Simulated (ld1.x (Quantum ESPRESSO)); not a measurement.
# Pseudopotential generation for Tl: PAW, PBE

Aim: build the potential from the settings below, then test how well it stands in for the atom: other configurations, scattering, ghost states and the plane-wave cutoff that it needs.

Program: ld1.x (Quantum ESPRESSO) 7.5. Reference atom: PBE, scalar-relativistic, spherical and spin-unpolarised. All values are calculated.

## 1. The atom and the settings

The settings as typed:

- element: thallium (Tl, Z = 81)
- type: PAW
- frozen core: [Kr] 4d10 4f14
- valence charge: 21
- reference configuration: 5s2 5p6 5d10 6s2 6p1
- partial waves: 5s (bound): rcut 1.15, rcutus 1.60 bohr; 6s (bound): rcut 1.15, rcutus 1.60 bohr; 5p (bound): rcut 1.30, rcutus 1.40 bohr; 6p (bound): rcut 1.30, rcutus 1.40 bohr; 5d (bound): rcut 1.25, rcutus 1.70 bohr; 5d channel at -0.6 Ry: rcut 1.25, rcutus 1.70 bohr; 5f channel at 0.3 Ry: rcut 1.50, rcutus 1.80 bohr; 5f channel at 0.75 Ry: rcut 1.50, rcutus 1.80 bohr
- local potential: all-electron potential smoothed inside 1.15 bohr (lloc = -1)
- core correction: a·sin(br)/r model core, default radius (core density twice the valence density)
- augmentation charge: BESSEL, radius 1.20 bohr

An earlier all-electron run gives the scale for the radii.

All-electron outer shells of the reference configuration (PBE, scalar-relativistic, ld1.x):

```
shell  level (eV)  outermost node (bohr)  outermost maximum (bohr)
   4d     -375.02                   0.19                      0.39
   5s     -131.00                   0.46                      0.80
   4f     -114.03                      –                      0.36
   5p      -76.10                   0.50                      0.91
   5d      -15.49                   0.53                      1.11
   6s       -9.55                   1.04                      2.08
   6p       -2.37                   1.23                      2.91
```

## 2. The generation run

The input, Tl.in:

```
 &input
   title='Tl', zed=81., rel=1, dft='PBE', iswitch=3,
   config='[Xe] 4f14 5d10 5f-2 6s2 6p1',
   nld=4, rlderiv=1.95, eminld=-12.0, emaxld=5.0, deld=0.04
 /
 &inputp
   pseudotype=3, lpaw=.true., tm=.true., lloc=-1, rcloc=1.15,
   nlcc=.true.,
   which_augfun='BESSEL', rmatch_augfun=1.20,
   file_pseudopw='Tl.UPF', file_wfcaegen='ae.wfc', file_wfcncgen='nc.wfc', file_beta='beta', file_chi='chi', file_wfcusgen='us.wfc'
 /
8
5S  1  0   2.00   0.00  1.15  1.60  0.0
6S  2  0   2.00   0.00  1.15  1.60  0.0
5P  2  1   6.00   0.00  1.30  1.40  0.0
6P  3  1   1.00   0.00  1.30  1.40  0.0
5D  3  2  10.00   0.00  1.25  1.70  0.0
5D  3  2   0.00  -0.60  1.25  1.70  0.0
5F  4  3  -2.00   0.30  1.50  1.80  0.0
5F  4  3  -2.00   0.75  1.50  1.80  0.0
 &test
   configts(1)='5s2 5p6 5d10 6s2 6p1'
 /
```

Launch:

```bash
$ ld1.x < Tl.in > Tl.out
```

What the program wrote to Tl.out (without the banner and most projector matrices):

```text
     Program LD1 v.7.5
     --------------------------- All-electron run ----------------------------

     Tl
     scalar relativistic calculation

     atomic number is 81.00
     dft =PBE   lsd =0 sic =0 latt =0  beta=0.20 tr2=1.0E-14
     Exchange-correlation= PBE
                           (   1   4   3   4   0   0   0)
     mesh =1281 r(mesh) = 100.03807 a.u. xmin = -7.00 dx = 0.01250
     1 Ry =  13.60569312 eV, c = 137.03599908

     n l     nl                  e(Ry)          e(Ha)          e(eV)
     1 0     1S 1( 2.00)     -6294.3326     -3147.1663    -85638.7575
     2 0     2S 1( 2.00)     -1120.6766      -560.3383    -15247.5817
     2 1     2P 1( 6.00)      -963.6756      -481.8378    -13111.4741
     3 0     3S 1( 2.00)      -267.4966      -133.7483     -3639.4772
     3 1     3P 1( 6.00)      -222.3208      -111.1604     -3024.8283
     4 0     4S 1( 2.00)       -59.7044       -29.8522      -812.3193
     4 1     4P 1( 6.00)       -44.9000       -22.4500      -610.8951
     3 2     3D 1(10.00)      -175.5770       -87.7885     -2388.8473
     5 0     5S 1( 2.00)        -9.6283        -4.8142      -131.0001
     5 1     5P 1( 6.00)        -5.5930        -2.7965       -76.0966
     4 2     4D 1(10.00)       -27.5636       -13.7818      -375.0225
     4 3     4F 1(14.00)        -8.3807        -4.1904      -114.0254
     5 2     5D 1(10.00)        -1.1382        -0.5691       -15.4857
     6 0     6S 1( 2.00)        -0.7016        -0.3508        -9.5458
     6 1     6P 1( 1.00)        -0.1742        -0.0871        -2.3703

     final scf error:  7.8E-15 reached in  26 iterations

     Etot =  -40491.900530 Ry,  -20245.950265 Ha, -550920.372580 eV

     Ekin =   45624.297902 Ry,   22812.148951 Ha,  620750.196201 eV
     Encl = -101000.877865 Ry,  -50500.438932 Ha,-1374186.949381 eV
     Eh   =   15641.308833 Ry,    7820.654417 Ha,  212810.848030 eV
     Exc  =    -756.629401 Ry,    -378.314700 Ha,  -10294.467431 eV

     normalization and overlap integrals

     s(1S/1S) =  1.000000  <r> =   0.0163  <r2> =    0.0004  r(max) =   0.0100
     s(2S/2S) =  1.000000  <r> =   0.0687  <r2> =    0.0056  r(max) =   0.0582
     s(2P/2P) =  1.000000  <r> =   0.0623  <r2> =    0.0048  r(max) =   0.0482
     s(3S/3S) =  1.000000  <r> =   0.1775  <r2> =    0.0361  r(max) =   0.1642
     s(3P/3P) =  1.000000  <r> =   0.1793  <r2> =    0.0373  r(max) =   0.1642
     s(4S/4S) =  1.000000  <r> =   0.3916  <r2> =    0.1730  r(max) =   0.3699
     s(4P/4P) =  1.000000  <r> =   0.4176  <r2> =    0.1981  r(max) =   0.3889
     s(3D/3D) =  1.000000  <r> =   0.1624  <r2> =    0.0309  r(max) =   0.1327
     s(5S/5S) =  1.000000  <r> =   0.8770  <r2> =    0.8622  r(max) =   0.8030
     s(5P/5P) =  1.000000  <r> =   1.0076  <r2> =    1.1466  r(max) =   0.9099
     s(4D/4D) =  1.000000  <r> =   0.4398  <r2> =    0.2233  r(max) =   0.3938
     s(4F/4F) =  1.000000  <r> =   0.4677  <r2> =    0.2629  r(max) =   0.3563
     s(5D/5D) =  1.000000  <r> =   1.3903  <r2> =    2.2762  r(max) =   1.1113
     s(6S/6S) =  1.000000  <r> =   2.4783  <r2> =    7.0215  r(max) =   2.0762
     s(6P/6P) =  1.000000  <r> =   3.8559  <r2> =   17.6756  r(max) =   2.9097

     ------------------------ End of All-electron run ------------------------

     --------------------- Generating PAW atomic setup --------------------

      Generating local potential from pseudized AE potential:
      Matching radius rcloc =   1.1500

      Local pseudo, rcloc= 1.139 Estimated cut-off energy=    19.44 Ry

      Computing core charge for nlcc:

       r > 0.69 : true rho core
       r < 0.69 : rho core = a sin(br)/r    a=  65.35  b=   3.88

      Integrated core pseudo-charge :  15.27
      Wfc-us  5S rcutus= 1.617  Estimated cut-off energy=    22.15 Ry
      Wfc-us  6S rcutus= 1.617  Estimated cut-off energy=    44.95 Ry
      Wfc-us  5P rcutus= 1.392  Estimated cut-off energy=    43.37 Ry
      Wfc-us  6P rcutus= 1.392  Estimated cut-off energy=    75.25 Ry
      Wfc-us  5D rcutus= 1.700  Estimated cut-off energy=    40.53 Ry
      Wfc-us  5D rcutus= 1.700  Estimated cut-off energy=    43.13 Ry
      Wfc-us  5F rcutus= 1.787  Estimated cut-off energy=    44.69 Ry
      Wfc-us  5F rcutus= 1.787  Estimated cut-off energy=    45.14 Ry

     Required augmentation: BESSEL   radius:    1.200000
     Suggested rho cutoff for augmentation: 105.08 Ry

     Estimated PAW energy =-1062.562901 Ryd

     The PAW screened D coefficients
    17.89039    16.90487     0.00000     0.00000     0.00000     0.00000
     0.00000     0.00000
    16.90487    12.86216     0.00000     0.00000     0.00000     0.00000
     0.00000     0.00000
     0.00000     0.00000     8.20570     2.61313     0.00000     0.00000
     0.00000     0.00000
     0.00000     0.00000     2.61313     0.75467     0.00000     0.00000
     0.00000     0.00000
     0.00000     0.00000     0.00000     0.00000     0.77441     0.49199
     0.00000     0.00000
     0.00000     0.00000     0.00000     0.00000     0.49199     0.31361
     0.00000     0.00000
     0.00000     0.00000     0.00000     0.00000     0.00000     0.00000
     0.06813     0.07062
     0.00000     0.00000     0.00000     0.00000     0.00000     0.00000
     0.07062     0.07373

     The PAW descreened D coefficients (US)
    10.02285     2.63744     0.00000     0.00000     0.00000     0.00000
     0.00000     0.00000
     2.63744     0.35041     0.00000     0.00000     0.00000     0.00000
     0.00000     0.00000
     0.00000     0.00000     2.00736    -0.04774     0.00000     0.00000
     0.00000     0.00000
     0.00000     0.00000    -0.04774    -0.21561     0.00000     0.00000
     0.00000     0.00000
     0.00000     0.00000     0.00000     0.00000     3.78310     2.39308
     0.00000     0.00000
     0.00000     0.00000     0.00000     0.00000     2.39308     1.51144
     0.00000     0.00000
     0.00000     0.00000     0.00000     0.00000     0.00000     0.00000
     0.07934     0.10402
     0.00000     0.00000     0.00000     0.00000     0.00000     0.00000
     0.10402     0.13140

     ------------------- End of pseudopotential generation -------------------

     [... the all-electron block is printed once more ...]


     Computing logarithmic derivative in   1.93832
     Computing logarithmic derivative in   1.93832
     Computing the partial wave expansion
     R is outside the sphere for l=    0 j= 0.00
     R is outside the sphere for l=    0 j= 0.00
     R is outside the sphere for l=    1 j= 0.00
     R is outside the sphere for l=    1 j= 0.00
     R is outside the sphere for l=    2 j= 0.00
     R is outside the sphere for l=    2 j= 0.00
     R is outside the sphere for l=    3 j= 0.00
     R is outside the sphere for l=    3 j= 0.00

     ---------------------- Testing the pseudopotential ----------------------

     Tl
     scalar relativistic calculation

     atomic number is 81.00   valence charge is 21.00
     dft = SLA  PW   PBX  PBC   lsd =0 sic =0 latt =0  beta=0.20 tr2=1.0E-14
     mesh =1281 r(mesh) = 100.03807 xmin = -7.00 dx = 0.01250

     n l     nl             e AE (Ry)        e PS (Ry)    De AE-PS (Ry)
     1 0     5S   1( 2.00)       -9.62833       -9.62826       -0.00008
     2 1     5P   1( 6.00)       -5.59299       -5.59257       -0.00042
     3 2     5D   1(10.00)       -1.13818       -1.13793       -0.00024
     2 0     6S   1( 2.00)       -0.70160       -0.70176        0.00016
     3 1     6P   1( 1.00)       -0.17421       -0.17416       -0.00005

     eps = 1.1E-15  iter = 15

     Etot =  -40491.900530 Ry,  -20245.950265 Ha, -550920.372580 eV
     Etotps = -1062.562943 Ry,    -531.281472 Ha,  -14456.905331 eV

     Ekin =     567.753904 Ry,     283.876952 Ha,    7724.685393 eV
     Encl =   -1164.366390 Ry,    -582.183195 Ha,  -15842.011790 eV
     Ehrt =     290.678570 Ry,     145.339285 Ha,    3954.883428 eV
     Ecxc =    -756.629028 Ry,    -378.314514 Ha,  -10294.462362 eV
     (Ecc =     -48.006447 Ry,     -24.003224 Ha,    -653.160989 eV)

     ---------------------- End of pseudopotential test ----------------------
```

Wall time 1.8 s (1 thread of Neoverse-V2, shared host). This counts the later configuration tests of the new file too.

All-electron and pseudo partial waves u(r) = r·R(r), from the program's wave files:

| r (bohr) | 6s AE | 6s PS | 5d AE | 5d PS |
| --- | --- | --- | --- | --- |
| 0.090 | 0.0652 | 0.2846 | 0.3098 | 0.0018 |
| 0.180 | 0.0609 | 0.5427 | 0.0339 | 0.0137 |
| 0.270 | -0.2011 | 0.7512 | -0.3774 | 0.0442 |
| 0.360 | -0.1845 | 0.8931 | -0.4566 | 0.0987 |
| 0.450 | 0.0102 | 0.9590 | -0.2718 | 0.1786 |
| 0.540 | 0.2078 | 0.9485 | 0.0179 | 0.2810 |
| 0.630 | 0.3257 | 0.8690 | 0.3080 | 0.3991 |
| 0.720 | 0.3514 | 0.7343 | 0.5501 | 0.5235 |
| 0.810 | 0.3024 | 0.5621 | 0.7296 | 0.6435 |
| 0.900 | 0.2045 | 0.3713 | 0.8486 | 0.7487 |
| 0.990 | 0.0806 | 0.1792 | 0.9161 | 0.8308 |
| 1.080 | -0.0515 | -0.0005 | 0.9434 | 0.8846 |
| 1.170 | -0.1801 | -0.1592 | 0.9410 | 0.9085 |
| 1.260 | -0.2981 | -0.2929 | 0.9177 | 0.9046 |
| 1.350 | -0.4015 | -0.4021 | 0.8805 | 0.8781 |
| 1.440 | -0.4890 | -0.4902 | 0.8347 | 0.8359 |
| 1.530 | -0.5607 | -0.5610 | 0.7840 | 0.7851 |
| 1.620 | -0.6174 | -0.6174 | 0.7314 | 0.7316 |
| 1.710 | -0.6604 | -0.6604 | 0.6787 | 0.6787 |
| 1.800 | -0.6913 | -0.6913 | 0.6271 | 0.6271 |
| 1.890 | -0.7117 | -0.7117 | 0.5775 | 0.5775 |
| 1.980 | -0.7230 | -0.7230 | 0.5305 | 0.5305 |
| 2.070 | -0.7265 | -0.7265 | 0.4862 | 0.4862 |
| 2.160 | -0.7237 | -0.7237 | 0.4449 | 0.4449 |
| 2.250 | -0.7155 | -0.7155 | 0.4066 | 0.4066 |
| 2.340 | -0.7030 | -0.7030 | 0.3711 | 0.3711 |

(Continued in part 2 of 2.)
